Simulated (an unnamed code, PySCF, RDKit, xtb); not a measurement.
# Which structure has the formula AlSiNH3F?, part 2 of 2

Only the formula AlSiNH3F is given. Aim: find the structure of lowest free energy at 298.15 K, then its properties.

xtb, the unnamed code and PySCF; isolated molecules.

**11. c359 at CCSD(T)/def2-TZVP**

Input file input.yaml:

```yaml
crystal:
  periodic: [false, false, false]
  atoms:
    - {symbol: Al, position_ang: [0.566965, 1.138788, 0.431852]}
    - {symbol: F, position_ang: [1.349173, 2.448738, -0.220031]}
    - {symbol: N, position_ang: [0.715581, -0.431867, -0.458458]}
    - {symbol: Si, position_ang: [0.014372, -1.966486, -0.018451]}
    - {symbol: H, position_ang: [-0.661013, -1.422758, 1.253211]}
    - {symbol: H, position_ang: [-0.251266, 1.301869, 1.759791]}
    - {symbol: H, position_ang: [1.266098, -0.447385, -1.315254]}
basis:
  gaussian: {orbitals: def2-TZVP}
magnetization: {spin_polarized: false}
correlation: {method: ccsd_t, frozen_orbitals: {"N": 1, Si: 5, H: 0, F: 1, Al: 5}}
```

The run is started by

```sh
$ dft run input.yaml --threads 1 --pin off --max-ram 2610MiB --events-out events.jsonl --progress --plain --runs-dir runs
```

Output, cut to the lines that bear on the results:

```text
Warning: RAYON_NUM_THREADS=1 ignored (pool sized by the plan → 1); use --threads N
Functional definition: HF
  name "HF"
[...]
999 factors; integrals over basis functions are off by at most 1.4e-3 eV
[...]
mean field -18685.20801992 eV, -686.6687294430 hartree, gradient 2.0e-6 eV, S^2 0.000000; 0 other end points of the search recorded, 0 dependent functions left out; unrestricted orbitals would lower it
12 core orbitals not correlated: weight in the atoms' cores, before any rotation towards them, 1.000 or more for the frozen orbitals, at most 0.000 for the correlated occupied ones
reference -18685.20801992 eV, -686.6687294430 hartree; 11, 11 occupied and 131, 131 virtual orbitals, 999 factors
second order -17.15092384 eV of doubles, -0.00000000 eV of singles
cycle   1  -17.37765716 eV  change   -2.3e-1 eV  update   1.0e-1
[...]
cycle  10  -17.96306929 eV  change   -2.3e-5 eV  update   2.0e-5
perturbative correction -0.63915366 eV, -0.0234884639 hartree
Total energy: -18703.81024286 eV, -687.3523485274 hartree
```

Run time: 68 s. Hardware: 1 thread of AMD EPYC (Zen 3), shared host; peak memory 1 GiB.

For c359, c237a the log finds that unrestricted Hartree-Fock orbitals lie lower, a sign to watch the closed-shell reference there.

**12. The ranking**

Energies in kcal/mol from c744a; G adds the thermal terms to the CCSD(T)/def2-TZVP energy.

```
label                 SMILES     spin  B3LYP/6-31G*  HF/def2-TZVP  MP2/def2-TZVP  CCSD(T)/def2-TZVP    G  share at equilibrium     T1
c744a  [NH]1[AlH2][F][Si]1 ‡  singlet           0.0           0.0            0.0                0.0  0.0                87.6 %  0.015
 c359      [F][AlH][NH][SiH]  singlet           5.3          -0.1            2.2                2.0  1.2                11.6 %  0.015
c237a      [F][AlH][NH][SiH]  singlet           6.9           1.3            3.9                3.7  2.8                 0.8 %  0.014
```

‡ marks the bonded skeleton alone, with all bonds drawn single: no Lewis structure was assigned that passes a check against the bond lengths.

Lowest found: c744a, `[NH]1[AlH2][F][Si]1` ‡, a singlet of point group Cs. Bond lengths: Al1–F2 1.921 Å, Al1–N3 1.909 Å, F2–Si4 1.815 Å, N3–Si4 1.680 Å, N3–H5 1.013 Å, Al1–H6 1.589 Å, Al1–H7 1.589 Å. Some angles: Al1–F2–Si4 96.0°, F2–Al1–N3 76.9°, Al1–N3–Si4 101.2°, F2–Si4–N3 85.9°, F2–Al1–H6 107.8°, F2–Al1–H7 107.7°, N3–Al1–H6 116.2°, N3–Al1–H7 116.2°, Al1–N3–H5 132.4°, Si4–N3–H5 126.4°.

```xyz
7

Al   -1.3231    2.0143   -0.8528
F    -1.0659    0.8260    0.6350
N    -2.1200    0.3878   -1.4562
Si   -1.8700   -0.6109   -0.1282
H    -2.5809    0.1326   -2.3217
H    -2.3256    3.1576   -0.3925
H     0.1091    2.3576   -1.4488
```

‡ marks the bonded skeleton alone, with all bonds drawn single: no Lewis structure was assigned that passes a check against the bond lengths.

**13. Density, orbitals and dipole (PBE0/def2-TZVPD)**

Input file input.yaml:

```yaml
crystal:
  periodic: [false, false, false]
  atoms:
    - {symbol: Al, position_ang: [-1.323082, 2.014315, -0.852785]}
    - {symbol: F, position_ang: [-1.065915, 0.825953, 0.634957]}
    - {symbol: "N", position_ang: [-2.120016, 0.387821, -1.456153]}
    - {symbol: Si, position_ang: [-1.869990, -0.610927, -0.128171]}
    - {symbol: H, position_ang: [-2.580923, 0.132637, -2.321725]}
    - {symbol: H, position_ang: [-2.325632, 3.157606, -0.392512]}
    - {symbol: H, position_ang: [0.109063, 2.357554, -1.448824]}
basis:
  gaussian: {orbitals: def2-TZVPD}
hamiltonian: {xc: pbe0}
output: {forces: true, orbitals: {seedname: orbitals}}
```

The run is started by

```sh
$ dft run input.yaml --threads 1 --pin off --max-ram 2610MiB --events-out events.jsonl --progress --plain --runs-dir runs
```

Output, cut to the lines that bear on the results:

```text
Warning: RAYON_NUM_THREADS=1 ignored (pool sized by the plan → 1); use --threads N
Functional definition: PBE0
  name "PBE0"
[...]
1119 factors; their error is unknown
[...]
mean field -18724.17627776 eV, -688.1007865053 hartree, gradient 6.2e-5 eV, S^2 0.000000; 0 other end points of the search recorded, 0 dependent functions left out
[...]
reference -18724.17631686 eV, -688.1007879422 hartree; 23, 23 occupied and 167, 167 virtual orbitals, 1119 factors
[...]
Atom 2 at    -2.120016     0.387821    -1.456153 Å, force     0.109556    -0.107258     0.331971 eV/Å
Atom 3 at    -1.869990    -0.610927    -0.128171 Å, force     0.043113     0.625674    -0.372979 eV/Å
Atom 4 at    -2.580923     0.132637    -2.321725 Å, force     0.114670     0.044733     0.229078 eV/Å
Atom 5 at    -2.325632     3.157606    -0.392512 Å, force     0.033089    -0.050423     0.000484 eV/Å
Atom 6 at     0.109063     2.357554    -1.448824 Å, force    -0.044052    -0.025017     0.032202 eV/Å
Dipole moment:    -0.222478    -0.453618    -0.168217 e Å
```

It took 20 s on 1 thread of AMD EPYC (Zen 3), shared host; peak memory 0.43 GiB.

**14. Frequencies after a tight-binding relaxation (GFN2-xTB)**

Input file start.xyz:

```xyz
7
c744a
Al    -1.323082     2.014315    -0.852785
F     -1.065915     0.825953     0.634957
N     -2.120016     0.387821    -1.456153
Si    -1.869990    -0.610927    -0.128171
H     -2.580923     0.132637    -2.321725
H     -2.325632     3.157606    -0.392512
H      0.109063     2.357554    -1.448824
```

The run is started by

```sh
$ xtb start.xyz --gfn 2 --ohess tight
```

Output, cut to the lines that bear on the results:

```text
[...]
         ::                     SUMMARY                     ::
         :::::::::::::::::::::::::::::::::::::::::::::::::::::
         :: total energy             -12.093482783415 Eh    ::
         :: gradient norm              0.000683779436 Eh/a0 ::
         :: HOMO-LUMO gap              1.706223793596 eV    ::
         ::.................................................::
         :: SCC energy               -12.172102250284 Eh    ::
         :: -> isotropic ES            0.071634579276 Eh    ::
         :: -> anisotropic ES          0.004187301094 Eh    ::
         :: -> anisotropic XC         -0.012417346366 Eh    ::
         :: -> dispersion             -0.004755524663 Eh    ::
         :: repulsion energy           0.078619466869 Eh    ::
         :: add. restraining           0.000000000000 Eh    ::
         :: total charge               0.000000000000 e     ::
         :::::::::::::::::::::::::::::::::::::::::::::::::::::
[...]
          | TOTAL ENERGY              -12.093482783417 Eh   |
          | TOTAL ENTHALPY            -12.056193035758 Eh   |
          | TOTAL FREE ENERGY         -12.093969651538 Eh   |
          | GRADIENT NORM               0.000683811318 Eh/α |
[...]
```

**15. Electronic excitations (TD-PBE0/def2-SVPD)**

An in-house driver calls PySCF's response routines at TD-PBE0/def2-SVPD; it has no typed input.

Output:

```text
coarse grid: 7256 points
cycle   1  E = -687.5735366814  dE =  1.259e-01  |g| = 6.138e-01  |ddm| = 2.978e+00
cycle   2  E = -687.3805888075  dE =  1.929e-01  |g| = 1.089e+00  |ddm| = 1.436e+00
cycle   3  E = -687.6521176318  dE = -2.715e-01  |g| = 1.229e-01  |ddm| = 9.398e-01
cycle   4  E = -687.6550831280  dE = -2.965e-03  |g| = 6.852e-02  |ddm| = 1.628e-01
cycle   5  E = -687.6559330584  dE = -8.499e-04  |g| = 5.945e-03  |ddm| = 5.293e-02
cycle   6  E = -687.6559424523  dE = -9.394e-06  |g| = 1.030e-03  |ddm| = 1.235e-02
final grid: 62528 points
cycle   7  E = -687.7400981224  dE = -7.992e-06  |g| = 4.933e-03  |ddm| = 2.645e-02
cycle   8  E = -687.7400844183  dE =  1.370e-05  |g| = 9.300e-03  |ddm| = 1.060e-02
cycle   9  E = -687.7401033019  dE = -1.888e-05  |g| = 3.073e-04  |ddm| = 7.415e-03
cycle  10  E = -687.7401033243  dE = -2.240e-08  |g| = 1.555e-04  |ddm| = 4.492e-04
cycle  11  E = -687.7401033284  dE = -4.126e-09  |g| = 4.695e-05  |ddm| = 1.335e-04
cycle  12  E = -687.7401033289  dE = -5.103e-10  |g| = 8.475e-06  |ddm| = 6.292e-05
converged SCF energy = -687.7401033289

Static polarisability (au): isotropic 62.054, principal 56.654 57.103 72.405

Singlet excitations
state   eV       nm        f      main configurations
  1   4.9018    252.9   0.04898   H-1->L 0.97
  2   4.9363    251.2   0.03796   H->L 0.98
  3   5.6418    219.8   0.00298   H->L+1 0.95
  4   5.8168    213.1   0.02536   H-1->L+1 0.84, H-2->L 0.14
  5   6.2957    196.9   0.06555   H-2->L 0.78, H-1->L+1 0.12
  6   6.6357    186.8   0.00042   H-2->L+1 0.77, H->L+3 0.18
  7   6.8948    179.8   0.02515   H->L+2 0.57, H-3->L 0.36
  8   6.9985    177.2   0.01936   H-3->L 0.61, H->L+2 0.34

Triplet excitations (Tamm-Dancoff, eV): 3.1920 4.0895 4.5305
```

The roots found:

```csv
excited state,energy (eV),strength
1,4.902,0.0490
2,4.936,0.0380
3,5.642,0.0030
4,5.817,0.0254
5,6.296,0.0655
6,6.636,0.0004
7,6.895,0.0251
8,6.998,0.0194
```

**16. NMR shieldings (GIAO PBE0/pcSseg-1)**

An in-house driver calls PySCF's response routines at GIAO PBE0/pcSseg-1; it has no typed input.

Output:

```text
coarse grid: 7256 points
cycle   1  E = -687.8688849282  dE =  1.514e-01  |g| = 6.554e-01  |ddm| = 2.415e+00
cycle   2  E = -687.6723640091  dE =  1.965e-01  |g| = 1.138e+00  |ddm| = 1.131e+00
cycle   3  E = -687.9507059762  dE = -2.783e-01  |g| = 1.468e-01  |ddm| = 8.230e-01
cycle   4  E = -687.9550365143  dE = -4.331e-03  |g| = 6.471e-02  |ddm| = 1.351e-01
cycle   5  E = -687.9557116853  dE = -6.752e-04  |g| = 7.523e-03  |ddm| = 3.732e-02
cycle   6  E = -687.9557225541  dE = -1.087e-05  |g| = 1.391e-03  |ddm| = 7.653e-03
cycle   7  E = -687.9557229334  dE = -3.793e-07  |g| = 1.727e-04  |ddm| = 1.425e-03
final grid: 62528 points
cycle   8  E = -687.9804840806  dE = -9.775e-06  |g| = 5.610e-03  |ddm| = 9.657e-03
cycle   9  E = -687.9804679680  dE =  1.611e-05  |g| = 1.033e-02  |ddm| = 9.396e-03
cycle  10  E = -687.9804903753  dE = -2.241e-05  |g| = 5.513e-04  |ddm| = 6.424e-03
cycle  11  E = -687.9804904346  dE = -5.934e-08  |g| = 1.350e-04  |ddm| = 6.653e-04
cycle  12  E = -687.9804904376  dE = -2.981e-09  |g| = 7.047e-05  |ddm| = 1.137e-04
cycle  13  E = -687.9804904383  dE = -7.268e-10  |g| = 1.180e-05  |ddm| = 4.499e-05
converged SCF energy = -687.9804904383

GIAO shielding tensors (ppm)
atom      isotropic    diamagn.    paramagn.     s11        s22        s33       span
  0 Al     395.480     793.720    -398.240    348.424    399.446    438.568     90.144
  1 F      272.988     475.754    -202.767    171.182    301.823    345.958    174.776
  2 N       54.991     325.507    -270.516   -207.825    155.055    217.744    425.568
  3 Si     184.778     876.824    -692.046   -173.841    115.590    612.585    786.426
  4 H       24.744      30.911      -6.167     18.266     25.700     30.266     12.001
  5 H       26.417      28.020      -1.603     23.842     24.388     31.022      7.180
  6 H       26.418      29.136      -2.718     23.841     24.391     31.021      7.180
```

Isotropic shieldings (absolute, not shifts):

```csv
atoms,shielding (ppm)
Al1,395.5
F2,273.0
N3,55.0
Si4,184.8
H5,24.74
H6,26.42
H7,26.42
```

**17. The cation at the same geometry (PBE0/def2-TZVPD)**

Input file input.yaml:

```yaml
crystal:
  periodic: [false, false, false]
  atoms:
    - {symbol: Al, position_ang: [-1.323082, 2.014315, -0.852785]}
    - {symbol: F, position_ang: [-1.065915, 0.825953, 0.634957]}
    - {symbol: N, position_ang: [-2.120016, 0.387821, -1.456153]}
    - {symbol: Si, position_ang: [-1.869990, -0.610927, -0.128171]}
    - {symbol: H, position_ang: [-2.580923, 0.132637, -2.321725]}
    - {symbol: H, position_ang: [-2.325632, 3.157606, -0.392512]}
    - {symbol: H, position_ang: [0.109063, 2.357554, -1.448824]}
basis:
  gaussian: {orbitals: def2-TZVPD}
hamiltonian: {xc: {name: PBE0}}
total_charge: 1
magnetization: {spin_polarized: true, initial_magnetization: 1}
```

The run is started by

```sh
$ dft run input.yaml --threads 1 --pin off --max-ram 2610MiB --events-out events.jsonl --progress --plain --runs-dir runs
```

Output, cut to the lines that bear on the results:

```text
Warning: RAYON_NUM_THREADS=1 ignored (pool sized by the plan → 1); use --threads N
[... 2 set-up lines as earlier in the session ...]
[...]
1119 factors; their error is unknown
[...]
mean field -18714.39943213 eV, -687.7414940554 hartree, gradient 6.7e-6 eV, S^2 0.772525; 6 other end points of the search recorded, 0 dependent functions left out
reference -18714.39946706 eV, -687.7414953388 hartree; 23, 22 occupied and 167, 168 virtual orbitals, 1119 factors
Total energy: -18714.39946706 eV, -687.7414953388 hartree
```

It took 1.7 min on 1 thread of AMD EPYC (Zen 3), shared host; peak memory 0.54 GiB.

Difference from the parent: 9.78 eV.

**18. The anion at the same geometry (PBE0/def2-TZVPD)**

Input file input.yaml:

```yaml
basis:
  gaussian:
    orbitals: def2-TZVPD
crystal:
  periodic: [false, false, false]
  atoms:
    - {symbol: Al, position_ang: [-1.323082, 2.014315, -0.852785]}
    - {symbol: F, position_ang: [-1.065915, 0.825953, 0.634957]}
    - {symbol: "N", position_ang: [-2.120016, 0.387821, -1.456153]}
    - {symbol: Si, position_ang: [-1.869990, -0.610927, -0.128171]}
    - {symbol: H, position_ang: [-2.580923, 0.132637, -2.321725]}
    - {symbol: H, position_ang: [-2.325632, 3.157606, -0.392512]}
    - {symbol: H, position_ang: [0.109063, 2.357554, -1.448824]}
total_charge: -1
magnetization:
  spin_polarized: true
  initial_magnetization: 1
hamiltonian:
  xc: pbe0
scf:
  lower_state_search: "off"
```

The run is started by

```sh
$ dft run input.yaml --threads 1 --pin off --max-ram 2610MiB --events-out events.jsonl --progress --plain --runs-dir runs
```

Output, cut to the lines that bear on the results:

```text
Warning: RAYON_NUM_THREADS=1 ignored (pool sized by the plan → 1); use --threads N
[... 2 set-up lines as earlier in the session ...]
[...]
1119 factors; their error is unknown
[...]
mean field -18724.31959131 eV, -688.1060531808 hartree, gradient 2.7e-6 eV, S^2 0.759504; 0 other end points of the search recorded, 0 dependent functions left out
reference -18724.31963410 eV, -688.1060547536 hartree; 24, 23 occupied and 166, 167 virtual orbitals, 1119 factors
Total energy: -18724.31963410 eV, -688.1060547536 hartree
Checks for a lower state left out: stability, starts, cluster_reference, orbital_swaps, neighbouring_geometries, increment
```

It took 21 s on 1 thread of AMD EPYC (Zen 3), shared host; peak memory 0.47 GiB.

Parent less the species with the added electron: 0.14 eV.

**19. The triplet at the same geometry (PBE0/def2-TZVPD)**

Changes to input.yaml since step 18:

```diff
@@ -1,4 +1 @@
-basis:
-  gaussian:
-    orbitals: def2-TZVPD
 crystal:
@@ -13,9 +10,9 @@
     - {symbol: H, position_ang: [0.109063, 2.357554, -1.448824]}
-total_charge: -1
+basis:
+  gaussian:
+    orbitals: def2-TZVPD
 magnetization:
   spin_polarized: true
-  initial_magnetization: 1
+  initial_magnetization: 2
 hamiltonian:
   xc: pbe0
-scf:
-  lower_state_search: "off"
```

The run is started by

```sh
$ dft run input.yaml --threads 1 --pin off --max-ram 2610MiB --events-out events.jsonl --progress --plain --runs-dir runs
```

Output, cut to the lines that bear on the results:

```text
Warning: RAYON_NUM_THREADS=1 ignored (pool sized by the plan → 1); use --threads N
[... 2 set-up lines as earlier in the session ...]
[...]
1119 factors; their error is unknown
[...]
mean field -18720.99078988 eV, -687.9837219850 hartree, gradient 4.2e-5 eV, S^2 2.005077; 4 other end points of the search recorded, 0 dependent functions left out
reference -18720.99082940 eV, -687.9837234370 hartree; 24, 22 occupied and 166, 168 virtual orbitals, 1119 factors
Total energy: -18720.99082940 eV, -687.9837234370 hartree
```

Wall time 40 s (1 thread of AMD EPYC (Zen 3), shared host); peak memory 0.52 GiB.

It lies 3.19 eV above the singlet.

**20. Stability of the closed-shell solution (PBE0/def2-SVP)**

Input file input.py:

```python
# AlFH3NSi
from pyscf import gto, dft

molecule = gto.M(
    atom='''
Al      -1.323082       2.014315      -0.852785
F       -1.065915       0.825953       0.634957
N       -2.120016       0.387821      -1.456153
Si      -1.869990      -0.610927      -0.128171
H       -2.580923       0.132637      -2.321725
H       -2.325632       3.157606      -0.392512
H        0.109063       2.357554      -1.448824
''',
    verbose=3,
    spin=0,
    basis='def2-svp',
    charge=0,
    max_memory=1860,
)

ks = dft.RKS(molecule)
ks.xc = 'pbe0'
ks = ks.density_fit(auxbasis='def2-universal-jkfit')
ks.max_cycle = 100
ks.grids.level = 3
ks.kernel()
if not ks.converged:
    ks = ks.newton().run(ks.mo_coeff, ks.mo_occ)

e_final = ks.e_tot
print('E = %.10f Eh' % e_final)
mo_i, mo_e, stable_i, stable_e = ks.stability(internal=True, external=True, return_status=True)
print('stable: internal', stable_i, 'external', stable_e)
```

The run is started by

```sh
$ OMP_NUM_THREADS=1 python input.py
```

Output:

```text
converged SCF energy = -687.723090792173
E = -687.7230907922 Eh
<class 'pyscf.df.df_jk.DFRKS'> wavefunction is stable in the internal stability analysis
<class 'pyscf.df.df_jk.DFRKS'> wavefunction is stable in the real -> complex stability analysis
<class 'pyscf.df.df_jk.DFRKS'> wavefunction is stable in the RHF/RKS -> UHF/UKS stability analysis
stable: internal True external True
```

**21. What came out**

The summary covers parts 1 to 2.

| quantity | value |
| --- | --- |
| lowest structure found | [NH]1[AlH2][F][Si]1 ‡, singlet, Cs |
| next finalist | [F][AlH][NH][SiH], singlet, 1.2 kcal/mol higher in G |
| share at equilibrium, among the finalists | 87.6 % |
| funnel | 76 starts, 50 minima at GFN2-xTB, 19 screening runs, 1 rescued, 6 relaxed, 3 ranked |
| harmonic wavenumbers, lowest and highest (B3LYP/6-31G*) | 174 and 3616 cm⁻¹ |
| rotational constants, same geometry | 0.3028, 0.1405, 0.1004 cm⁻¹ |
| dipole moment (PBE0/def2-TZVPD) | 2.56 D |
| HOMO energy (PBE0/def2-TZVPD) | -7.75 eV |
| LUMO energy (PBE0/def2-TZVPD) | -1.95 eV |
| HOMO–LUMO gap (PBE0/def2-TZVPD) | 5.80 eV |
| lowest excitation (TD-PBE0/def2-SVPD) | 4.90 eV (f = 0.049) |
| strongest of the states computed, same level | 6.30 eV (f = 0.066) |
| lowest triplet excitation, same level, Tamm-Dancoff | 3.19 eV |
| vertical ionisation energy | 9.78 eV |
| vertical electron affinity | 0.14 eV |
| vertical triplet less singlet | +3.19 eV |

In words: The lowest structure found is `[NH]1[AlH2][F][Si]1` ‡. Its margin of 1.2 kcal/mol is inside the likely error of CCSD(T)/def2-TZVP with harmonic terms (about 2 kcal/mol), so the order of the first two is not settled. B3LYP/6-31G* and MP2/def2-TZVP already put its bonding pattern lowest among the structures in one piece; HF/def2-TZVP favours the singlet [F][AlH][NH][SiH]. 3 minima inside the window were never screened. The search is not exhaustive (a finite list of starts, one conformer a finalist), so a lower isomer can't be ruled out. Patterns outside the rules of the enumeration were met only by chance. The lowest isomer need not be the one that is made and kept in a bottle, which depends on barriers.

‡ marks the bonded skeleton alone, with all bonds drawn single: no Lewis structure was assigned that passes a check against the bond lengths.
